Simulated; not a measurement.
Run this with the program's Python interface and show what comes out.

Script `c3h7clsi.py`:
```python
# -*- coding: utf-8 -*-
'''Cost of removing each kind of hydrogen from C3H7ClSi, fragments frozen.'''

import dft as az
from ase import Atoms

BASIS = 'def2-SVP'
LEVEL = 'mp2'


def single_point(molecule, charge=0, unpaired=0):
    calc = molecule.calculation().basis(gaussian=BASIS).correlation(LEVEL)
    if charge:
        calc = calc.charge(charge)
    if unpaired:
        calc = calc.spin('collinear', total=unpaired)
    report = calc.run(threads=1, pin='off').report
    if report['published_state_doubts']:
        print('  doubts:', report['published_state_doubts'])
    return report['free_energy_ev']

def without(molecule, index):
    rest = az.Crystal.molecule()
    for i, site in enumerate(molecule.cartesian_sites):
        if i != index:
            rest = rest.atom(site.symbol, site.position_ang)
    return rest


def main():
    atoms = Atoms(['Si', 'C', 'Cl', 'C', 'C', 'H', 'H', 'H', 'H', 'H', 'H', 'H'], positions=[
        (-1.6427, 0.0043, 0.0723),
        (0.0907, 0.2005, -0.5338),
        (0.2444, 0.8566, -2.1774),
        (1.2329, 0.5655, 0.4739),
        (1.0936, -0.8448, -0.1042),
        (-2.4697, -0.8511, -0.8149),
        (-1.6955, -0.5058, 1.4436),
        (-2.3227, 1.3925, 0.0881),
        (0.8985, 0.7057, 1.5631),
        (1.9853, 1.1882, 0.1859),
        (0.7722, -1.636, 0.6003),
        (1.89, -1.1308, -0.7628),
    ])
    molecule = az.Crystal.molecule_from_ase(atoms)

    whole = single_point(molecule, 0)
    hydrogen = single_point(az.Crystal.molecule().atom('H', (0, 0, 0)), 0, 1)
    print(f'E(molecule) = {whole:.5f} eV, E(H) = {hydrogen:.5f} eV')
    for index in [7, 11]:
        radical = single_point(without(molecule, index), 0, 1)
        print(f'H{index}: homolysis {96.485332 * (radical + hydrogen - whole):.1f} kJ/mol')


if __name__ == '__main__':
    main()
```

```console
$ python c3h7clsi.py
E(molecule) = -23575.64321 eV, E(H) = -13.58606 eV
H7: homolysis 374.3 kJ/mol
H11: homolysis 483.7 kJ/mol
```

Reading the output:
- Total energies depend on the basis set; only differences at equal settings carry meaning.
- The geometry is a force-field or estimated start, not a minimum of this method, and the basis set is short of its limit. All parts are taken at fixed geometry, without zero-point energy.
- Hardware and time: 9.4 s on 1 thread of Arm Neoverse V1, on a shared host, peak memory 0.35 GiB.
